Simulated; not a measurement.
**Be started in the widest void in zincblende BeTe, 65 atoms, charge +2**

Wanted: path and barrier of the jump (PBEsol and HSE06).

Program: an electronic-structure code, PAW, plane waves. These are calculated values, not measurements.

## (1) Starting point

65 atoms (33 Be, 32 Te); a = 11.209 Å, b = 11.209 Å, c = 11.209 Å, α = 90.00°, β = 90.00°, γ = 90.00°. All atoms were shaken off their sites by about 0.02 Å along each axis. Defect site 1: (0.375, 0.375, 0.375).

Steps to follow: (2) PBEsol relaxation at the single k point (¼, ¼, ¼), on 1 × NVIDIA GB300 Max-Q with 8 threads of Arm Neoverse-V2; (3) HSE06 single point at the single k point (¼, ¼, ¼), on 1 × NVIDIA GB300 Max-Q with 8 threads of Arm Neoverse-V2; (4) PBEsol band at the single k point (¼, ¼, ¼), on 1 × NVIDIA GB300 Max-Q with 8 threads of Arm Neoverse-V2; (5) HSE06 single point at the single k point (¼, ¼, ¼), on 1 × NVIDIA GB300 Max-Q with 8 threads of Arm Neoverse-V2.

## (2) PBEsol relaxation in the fixed cell

File in.yaml:

```yaml
crystal:
  lattice:
    - [11.209443, 0.000000, 0.000000]
    - [0.000000, 11.209443, 0.000000]
    - [0.000000, 0.000000, 11.209443]
  atoms:
    - { symbol: Be, position: [0.002443, 0.999286, 0.999119] }
    - { symbol: Be, position: [0.999503, 0.000929, 0.497438] }
    - { symbol: Be, position: [0.000298, 0.499422, 0.999340] }
    - { symbol: Be, position: [0.000905, 0.500048, 0.500115] }
    - { symbol: Be, position: [0.499032, 0.000022, 0.000774] }
    - { symbol: Be, position: [0.499416, 0.000936, 0.500578] }
    - { symbol: Be, position: [0.499722, 0.500274, 0.999713] }
    - { symbol: Be, position: [0.502746, 0.499473, 0.504805] }
    - { symbol: Be, position: [0.247026, 0.248685, 0.999590] }
    - { symbol: Be, position: [0.251116, 0.249591, 0.502088] }
    - { symbol: Be, position: [0.248561, 0.750189, 0.001866] }
    - { symbol: Be, position: [0.251096, 0.751196, 0.501767] }
    - { symbol: Be, position: [0.750385, 0.250018, 0.998336] }
    - { symbol: Be, position: [0.751378, 0.247234, 0.498435] }
    - { symbol: Be, position: [0.753424, 0.751164, 0.999323] }
    - { symbol: Be, position: [0.753957, 0.750425, 0.499384] }
    - { symbol: Be, position: [0.250464, 0.999350, 0.251869] }
    - { symbol: Be, position: [0.249728, 0.000553, 0.748718] }
    - { symbol: Be, position: [0.249395, 0.499620, 0.250993] }
    - { symbol: Be, position: [0.250095, 0.501232, 0.752038] }
    - { symbol: Be, position: [0.751438, 0.999880, 0.249183] }
    - { symbol: Be, position: [0.751013, 0.999694, 0.752168] }
    - { symbol: Be, position: [0.750421, 0.502157, 0.249612] }
    - { symbol: Be, position: [0.751564, 0.501785, 0.750739] }
    - { symbol: Be, position: [0.999222, 0.248839, 0.251893] }
    - { symbol: Be, position: [0.999975, 0.251266, 0.752398] }
    - { symbol: Be, position: [0.998614, 0.750231, 0.252860] }
    - { symbol: Be, position: [0.001544, 0.751173, 0.748267] }
    - { symbol: Be, position: [0.500162, 0.249421, 0.252508] }
    - { symbol: Be, position: [0.498960, 0.249870, 0.749214] }
    - { symbol: Be, position: [0.502350, 0.748464, 0.244232] }
    - { symbol: Be, position: [0.501095, 0.748570, 0.747811] }
    - { symbol: Be, position: [0.375113, 0.376237, 0.371849] }
    - { symbol: Te, position: [0.125174, 0.126119, 0.122240] }
    - { symbol: Te, position: [0.125624, 0.122072, 0.627183] }
    - { symbol: Te, position: [0.122439, 0.624981, 0.126084] }
    - { symbol: Te, position: [0.123317, 0.626664, 0.624967] }
    - { symbol: Te, position: [0.623332, 0.123529, 0.124293] }
    - { symbol: Te, position: [0.623966, 0.125741, 0.623715] }
    - { symbol: Te, position: [0.626029, 0.625179, 0.127697] }
    - { symbol: Te, position: [0.624073, 0.624074, 0.624982] }
    - { symbol: Te, position: [0.374394, 0.375763, 0.124787] }
    - { symbol: Te, position: [0.376026, 0.376365, 0.626518] }
    - { symbol: Te, position: [0.375060, 0.875791, 0.125003] }
    - { symbol: Te, position: [0.375562, 0.874709, 0.624563] }
    - { symbol: Te, position: [0.875862, 0.375158, 0.127062] }
    - { symbol: Te, position: [0.880529, 0.376125, 0.625954] }
    - { symbol: Te, position: [0.872098, 0.873682, 0.123146] }
    - { symbol: Te, position: [0.874895, 0.875040, 0.626036] }
    - { symbol: Te, position: [0.374566, 0.126585, 0.369557] }
    - { symbol: Te, position: [0.372808, 0.124385, 0.873896] }
    - { symbol: Te, position: [0.374274, 0.623735, 0.373825] }
    - { symbol: Te, position: [0.372477, 0.625363, 0.876562] }
    - { symbol: Te, position: [0.876175, 0.128517, 0.375798] }
    - { symbol: Te, position: [0.872902, 0.123718, 0.875511] }
    - { symbol: Te, position: [0.874112, 0.621720, 0.372811] }
    - { symbol: Te, position: [0.874106, 0.624743, 0.874125] }
    - { symbol: Te, position: [0.124618, 0.377533, 0.376432] }
    - { symbol: Te, position: [0.124605, 0.373356, 0.875970] }
    - { symbol: Te, position: [0.124362, 0.875191, 0.373117] }
    - { symbol: Te, position: [0.124336, 0.875773, 0.874634] }
    - { symbol: Te, position: [0.624757, 0.374736, 0.374796] }
    - { symbol: Te, position: [0.624182, 0.375352, 0.876921] }
    - { symbol: Te, position: [0.623354, 0.877419, 0.377620] }
    - { symbol: Te, position: [0.623408, 0.876137, 0.874537] }
  symmetry: { detect: false }
kpoints:
  mp_grid: { grid: [1, 1, 1], shift: [0.25, 0.25, 0.25] }
hamiltonian:
  xc: pbesol
total_charge: 2
scf:
  occupations: { method: fermi_dirac, width: 0.01 }
relax:
  f_tol: 0.03
  max_steps: 80
  escape_saddle: false
  adjacent_minimum: "off"
output:
  forces: true
  eigenvalues: true
  populations: true
  charged_corrections: { epsilon: 9 }
```

On the command line:

```console
dft run in.yaml --threads 8 --pin off --max-ram 118750MiB --runs-dir r --events-out ev --progress --plain --backend cuda --devices 0,
```

The program printed:

```text
Pseudopotentials: kind: paw
Functional definition: PBEsol
  exchange = pbesol_x
  correlation = pbesol_c
Crystal: 65 atoms, lattice volume = 1408.485 Å³
Basis set: ecut = 420 eV, 27609 PW (Γ), exchange–correlation on 150×150×150 points (8 copies of the dense FFT grid, shifted against one another)
Bands: 353, of which v1, the nominal top of the filled ones, is band 288 counted from 1 (287 counted from 0)
Symmetry: 1 space group operations
k-points: 1
Non-local potential: Be, projectors of the file, l = 0: 2, l = 1: 2, l = 2: 1
Non-local potential: Te, projectors of the file, l = 0: 2, l = 1: 2, l = 2: 2, l = 3: 2
PAW form: soft (Blöchl's): semilocal exchange-correlation on the pseudo side does not see the compensation charge
PAW frozen core: Be, regenerated for the run's functional, and the local potential with it (the file was generated under x = pbe(κ = 0.804, μ = 0.2195149727645171), c = pbe(β = 0.06672455060314922))
PAW frozen core: Te, regenerated for the run's functional, and the local potential with it (the file was generated under x = pbe(κ = 0.804, μ = 0.2195149727645171), c = pbe(β = 0.06672455060314922))
PAW one-centre angular grid: Be, 110 points (default); XC on 64 Gauss nodes
PAW one-centre angular grid: Te, 590 points (default); XC on 64 Gauss nodes
Initial density: superposition of atomic densities (neutral atoms scaled as one to the charged cell's electrons: chi_scale 0, normalization atom), corrected by the library's trained network
Initial wavefunctions: pseudopotential atomic-orbital guess
Functional: x = pbesol(κ = 0.804, μ = 0.12345679012345678), c = pbesol(β = 0.046)
SCF iter   1: F=—  HF=-223866.792018 eV  |F-HF|=—  |Δ(HF+E_count)|=         —  Δρ=7.61e-3  dr2=2.24e0  ethr=1.77e-3  ⟨swp⟩=9.0  Hψ=1618  notcnv=0  defer=43
preconditioner: auto → Resta (q_TF=auto, 2.351 Å⁻¹)  ε∞=4.1  [insulator: Δε(μ)=1.574 eV  Ē_g=8.954 eV  σ=0.010 eV  W_gap=1.00  n_scr=304 (ndim 8)  ℏωp=15.8 eV  f_vac=0.009  D(μ)=0.00/eV (n_scr^D=0)  ε∞_Penn≈4.1]
SCF iter   2: F=—  HF=-223866.221863 eV  |F-HF|=—  |Δ(HF+E_count)|=   5.70e-1  Δρ=2.88e-3  dr2=1.93e-1  ethr=3.89e-4  ⟨swp⟩=3.0  Hψ=510  notcnv=0  defer=59
SCF iter   3: F=—  HF=-223866.145249 eV  |F-HF|=—  |Δ(HF+E_count)|=   7.66e-2  Δρ=1.08e-3  dr2=2.19e-2  ethr=3.36e-5  ⟨swp⟩=3.0  Hψ=428  notcnv=0  defer=59
SCF iter   4: F=—  HF=-223866.137231 eV  |F-HF|=—  |Δ(HF+E_count)|=   8.02e-3  Δρ=2.43e-4  dr2=9.75e-4  ethr=3.81e-6  ⟨swp⟩=3.0  Hψ=461  notcnv=0  defer=59
SCF iter   5: F=—  HF=-223866.137138 eV  |F-HF|=—  |Δ(HF+E_count)|=   9.36e-5  Δρ=6.32e-5  dr2=8.41e-5  ethr=1.69e-7  ⟨swp⟩=2.0  Hψ=582  notcnv=0  defer=59
SCF iter   6: F=-223866.137143 eV  HF=-223866.137141 eV  |F-HF|=1.72e-6  |Δ(HF+E_count)|=   3.41e-6  Δρ=2.00e-5  dr2=9.51e-6  ethr=3.91e-9  ⟨swp⟩=14.0  Hψ=1945  notcnv=0
SCF 1 converged in 6 iterations: F = -223866.137143 eV  dr2 = 9.51e-6
relax step   1: F+E_penalty+E_count = -223866.13714297 eV  Δ(F+E_penalty+E_count) = +0.000e0 eV  max|allowed force component| = 6.543e-1 eV/Å  Δτ_max = 0.0000 Å  (6 SCF iters, dr2 threshold 2.25e-5 eV, accepted)
[... 10 lines left out ...]
relax step   2: F+E_penalty+E_count = -223866.25160615 eV  Δ(F+E_penalty+E_count) = -1.145e-1 eV  max|allowed force component| = 5.709e-1 eV/Å  Δτ_max = 0.1528 Å  (5 SCF iters, dr2 threshold 2.68e-5 eV, accepted)
[... 7 lines left out ...]
relax step   3: F+E_penalty+E_count = -223866.52743382 eV  Δ(F+E_penalty+E_count) = -2.758e-1 eV  max|allowed force component| = 3.989e-2 eV/Å  Δτ_max = 0.0903 Å  (5 SCF iters, dr2 threshold 2.04e-5 eV, accepted)
[... 8 lines left out ...]
relax step   4: F+E_penalty+E_count = -223866.52582652 eV  Δ(F+E_penalty+E_count) = +1.607e-3 eV  max|allowed force component| = 7.071e-2 eV/Å  Δτ_max = 0.0796 Å  (6 SCF iters, rejected (line search))
[... 8 lines left out ...]
relax step   5: F+E_penalty+E_count = -223866.52923001 eV  Δ(F+E_penalty+E_count) = -1.796e-3 eV  max|allowed force component| = 9.521e-3 eV/Å  Δτ_max = 0.0383 Å  (6 SCF iters, accepted)
SCF converged after 6 iterations
Free energy (F): -223866.529230 eV
Harris-Foulkes:  -223866.529230 eV  (|F-HF|=1.46e-9)
Internal energy: -223866.529230 eV  (E = F + TS)
E sigma→0 (E₀):  -223866.529230 eV
Fermi energy:    8.029308 eV
--- Per-component energies (eV) ---
  E_band       = -8503.380081
  E_kinetic    = 6411.733504
  E_local      = -43405.495613  (includes V_loc(G=0)·N_el)
  E_nonlocal   = -9685.513226
  E_hartree    = 27208.493233
  E_xc         = -4561.968030
  E_vxc        = -3980.701110  (∫ρ·V_xc dr)
  E_paw        = -148626.290230  (= ΣΔE_a)
  E_vpaw       = -12260.383732  (= ΣTr[D̂ρ^β])
  E_aug_tail   = -0.006388  (compensation charges beyond the density's cutoff)
  E_ewald      = -51219.791100
  E_core_change = 12.308620  (= ΣΔE_core)
  E_smearing   = -0.000000  (= −TS)
  E_closure    = -0.000000  (closes the sum)
  E_deformation_potential = 27.237117  (in the stress; not in F)
  Σ components = -223866.529230   (vs F -223866.529230, Δ=0.00e0)
--- Forces (eV/Å), atoms counted from 1 ---
  atom   1  Be     0.00256968     0.00491095     0.00014956
  atom   2  Be     0.00227079     0.00243942    -0.00248300
  atom   3  Be     0.00286131     0.00208555     0.00054119
  atom   4  Be    -0.00061884     0.00391538     0.00147122
  atom   5  Be     0.00124672     0.00308666     0.00005968
  atom   6  Be     0.00218670     0.00051448     0.00107896
  atom   7  Be     0.00324595     0.00467092    -0.00026629
  atom   8  Be    -0.00156668    -0.00001093    -0.00522673
  atom   9  Be     0.00423842     0.00455957     0.00376680
  atom  10  Be    -0.00143284     0.00074238     0.00262406
  atom  11  Be    -0.00039887    -0.00014447     0.00302753
  atom  12  Be     0.00438966    -0.00093703    -0.00143720
  atom  13  Be    -0.00066774     0.00034225     0.00329260
  atom  14  Be     0.00114287     0.00502055     0.00046684
  atom  15  Be     0.00157352     0.00183794     0.00120511
  atom  16  Be     0.00128246     0.00011414     0.00396130
  atom  17  Be     0.00097815     0.00053795    -0.00169842
  atom  18  Be     0.00561972     0.00157282    -0.00045991
  atom  19  Be     0.00300384     0.00134845     0.00075201
  atom  20  Be    -0.00042357     0.00288941     0.00004974
  atom  21  Be     0.00157850     0.00219683     0.00180811
  atom  22  Be     0.00216215     0.00350268    -0.00115194
  atom  23  Be     0.00112039     0.00128831    -0.00054621
  atom  24  Be     0.00125828     0.00317443     0.00014123
  atom  25  Be     0.00341716     0.00303629     0.00060683
  atom  26  Be     0.00247553     0.00245336    -0.00058763
  atom  27  Be     0.00270842     0.00015459    -0.00059277
  atom  28  Be     0.00395571     0.00105461     0.00111446
  atom  29  Be     0.00051628     0.00264391    -0.00036815
  atom  30  Be     0.00358367    -0.00054476     0.00121545
  atom  31  Be     0.00296819     0.00054293     0.00165831
  atom  32  Be     0.00342879    -0.00078974     0.00066755
  atom  33  Be     0.00112696    -0.00502738     0.00385318
  atom  34  Te     0.00174618     0.00206770     0.00169584
  atom  35  Te    -0.00242518     0.00039725    -0.00215946
  atom  36  Te    -0.00452187    -0.00094056    -0.00006545
  atom  37  Te     0.00245111    -0.00370996    -0.00266138
  atom  38  Te    -0.00491791    -0.00056805     0.00077336
  atom  39  Te    -0.00121785     0.00203953    -0.00068662
  atom  40  Te    -0.00060512    -0.00042551    -0.00428139
  atom  41  Te    -0.00280666    -0.00164705     0.00019977
  atom  42  Te    -0.00569490    -0.00952057     0.00292323
  atom  43  Te    -0.00521173    -0.00126097    -0.00870604
  atom  44  Te    -0.00279354     0.00025946     0.00050803
  atom  45  Te    -0.00363843     0.00139372    -0.00271362
  atom  46  Te    -0.00109456    -0.00235558    -0.00041185
  atom  47  Te    -0.00027398    -0.00715346    -0.00239625
  atom  48  Te     0.00206123    -0.00168433     0.00085647
  atom  49  Te    -0.00466968    -0.00432413    -0.00252004
  atom  50  Te    -0.00444101     0.00548294    -0.00213891
  atom  51  Te    -0.00242675     0.00045005     0.00045314
  atom  52  Te    -0.00622616    -0.00099575     0.00604132
  atom  53  Te    -0.00119727    -0.00197116    -0.00098648
  atom  54  Te     0.00030092    -0.00143181     0.00015565
  atom  55  Te    -0.00259231     0.00107607    -0.00027018
  atom  56  Te    -0.00054693    -0.00225076    -0.00150587
  atom  57  Te    -0.00123052    -0.00067795    -0.00000007
  atom  58  Te     0.00581178    -0.00477324    -0.00093510
  atom  59  Te    -0.00167115    -0.00343977    -0.00169142
  atom  60  Te    -0.00229685    -0.00051877    -0.00106573
  atom  61  Te    -0.00120220    -0.00392570     0.00427775
  atom  62  Te    -0.00078940    -0.00399902     0.00186379
  atom  63  Te    -0.00316862    -0.00356134     0.00121621
  atom  64  Te    -0.00378074    -0.00004434    -0.00271569
  atom  65  Te    -0.00269742    -0.00513835    -0.00172711
  max |Σ_I F_I| component: 3.38e-5 eV/Å
--- Charged-cell corrections in eV (Makov–Payne, q = +2.000 e, ε = 9.000) ---
  F (periodic)     = -223866.529230  (uncorrected; the corrections below are reported, never added to it)
  E_corr1          = +0.809954  (monopole, q²α_M/2εL)
  F Makov-Payne    = -223865.719276  (F + E_corr1; no measured alignment; for a localised charge, not one spread in a band: unchecked)
--- Band table (eV) ---
  k-point 0: bands = [... 276 lower levels ..., "6.3529", "6.4291", "6.5220", "6.5224", "6.5960", "6.6115", "6.6116", "6.8405", "6.8410", "6.8821", "7.3187", "7.3193", "8.7327", "9.7197", "9.8053", "9.8075", "9.9618", "9.9772", "10.1817", "10.3841", "10.3908", "10.5011", "10.7533", "10.7885", ... 53 higher levels ...]
--- Relaxed structure (5 steps of the walk, 4 accepted, 0 SCFs on fresh bases) ---
  F+E_penalty+E_count = -223866.52923001 eV   max|allowed force component| = 9.521e-3 eV/Å
  atoms:
    - { symbol: Be, position: [-0.0018569112043873234, 0.9981374859290604, 0.9982704129333487] }
    - { symbol: Be, position: [0.9994776663460243, -0.00043072433761748833, 0.4997376932066209] }
[... 5 atoms left out ...]
    - { symbol: Be, position: [0.5037832506062448, 0.5037611847402722, 0.5040455842313813] }
[... 1 atom left out ...]
    - { symbol: Be, position: [0.24754642098769544, 0.24750699507850196, 0.5028249009482969] }
[... 8 atoms left out ...]
    - { symbol: Be, position: [0.24693574980543148, 0.5031422532005306, 0.2470806576350704] }
[... 9 atoms left out ...]
    - { symbol: Be, position: [0.5029610102100526, 0.24720797816726184, 0.24731926527944031] }
[... 3 atoms left out ...]
    - { symbol: Be, position: [0.3726081837112161, 0.3738723096223655, 0.3715461615564168] }
[... 8 atoms left out ...]
    - { symbol: Te, position: [0.3743643813347353, 0.37451493755698334, 0.12520997949930363] }
[... 7 atoms left out ...]
    - { symbol: Te, position: [0.3745180289891879, 0.12529025141321973, 0.37444977152277753] }
[... 1 atom left out ...]
    - { symbol: Te, position: [0.3757733093809269, 0.6248334156887223, 0.37578335131984664] }
[... 9 atoms left out ...]
    - { symbol: Te, position: [0.6247911745841787, 0.3758714233929345, 0.3758684351016397] }
[... 3 atoms left out; the next input holds them all, rounded ...]
--- Löwdin populations: 65 sites ---
  site symbol       q [e]
     0     Be      0.6864
     1     Be      0.6879
     2     Be      0.6879
     3     Be      0.6908
     4     Be      0.6879
     5     Be      0.6908
     6     Be      0.6908
     7     Be      0.7105
     8     Be      0.6904
     9     Be      0.7075
    10     Be      0.6890
    11     Be      0.6905
    12     Be      0.6890
    13     Be      0.6905
    14     Be      0.6873
    15     Be      0.6885
    16     Be      0.6903
    17     Be      0.6890
    18     Be      0.7078
    19     Be      0.6903
    20     Be      0.6890
    21     Be      0.6873
    22     Be      0.6904
    23     Be      0.6885
    24     Be      0.6904
    25     Be      0.6891
    26     Be      0.6891
    27     Be      0.6873
    28     Be      0.7076
    29     Be      0.6904
    30     Be      0.6904
    31     Be      0.6885
    32     Be      0.7466
    33     Te     16.8956
    34     Te     16.8787
    35     Te     16.8783
    36     Te     16.8957
    37     Te     16.8785
    38     Te     16.8957
    39     Te     16.8957
    40     Te     16.8787
    41     Te     16.8425
    42     Te     16.8477
    43     Te     16.8922
    44     Te     16.8920
    45     Te     16.8923
    46     Te     16.8920
    47     Te     16.8973
    48     Te     16.8961
    49     Te     16.8442
    50     Te     16.8923
    51     Te     16.8460
    52     Te     16.8920
    53     Te     16.8923
    54     Te     16.8973
    55     Te     16.8920
    56     Te     16.8961
    57     Te     16.8431
    58     Te     16.8923
    59     Te     16.8923
    60     Te     16.8972
    61     Te     16.8470
    62     Te     16.8919
    63     Te     16.8919
    64     Te     16.8961
  spilling = 0.022342 (of n_electrons = 576.000000)
```

Run time: 6.7 s. Hardware: 1 × NVIDIA GB300 Max-Q with 8 threads of Arm Neoverse-V2, shared host; peak host memory 2 GiB.

Step by step:

| accepted step | energy change (eV) | largest force component (eV/Å) | SCF cycles |
| --- | --- | --- | --- |
| 1 | 0.000 | 0.654 | 6 |
| 2 | -0.114 | 0.571 | 5 |
| 3 | -0.390 | 0.040 | 5 |
| 4 | -0.392 | 0.009 | 6 |

Largest shifts, less the median shift:

| atom | shift (Å) | dx | dy | dz |
| --- | --- | --- | --- | --- |
| Be17 | 0.079 | -0.047 | -0.009 | -0.063 |
| Be25 | 0.071 | -0.012 | -0.027 | -0.065 |
| Be29 | 0.071 | 0.031 | -0.023 | -0.060 |
| Be19 | 0.068 | -0.028 | 0.042 | -0.046 |
| Te47 | 0.060 | -0.059 | -0.003 | -0.014 |
| Te41 | 0.056 | 0.034 | 0.038 | 0.022 |
| Te50 | 0.054 | -0.001 | -0.012 | 0.053 |
| Be8 | 0.052 | 0.011 | 0.050 | -0.010 |

The shell about the placed atom Be33 (Å):

| atom | before (Å) | after (Å) | own shift (Å) |
| --- | --- | --- | --- |
| Be19 | 2.395 | 2.456 | 0.065 |
| Be29 | 2.403 | 2.468 | 0.071 |
| Be10 | 2.465 | 2.477 | 0.047 |
| Be8 | 2.485 | 2.547 | 0.050 |
| Te42 | 2.769 | 2.761 | 0.015 |
| Te58 | 2.808 | 2.774 | 0.041 |
| Te50 | 2.799 | 2.787 | 0.057 |
| Te52 | 2.774 | 2.814 | 0.030 |

Top filled level 7.319 eV, lowest empty level 8.733 eV: 1.41 eV apart at the single k point (¼, ¼, ¼).

[end of part 1 of 2]
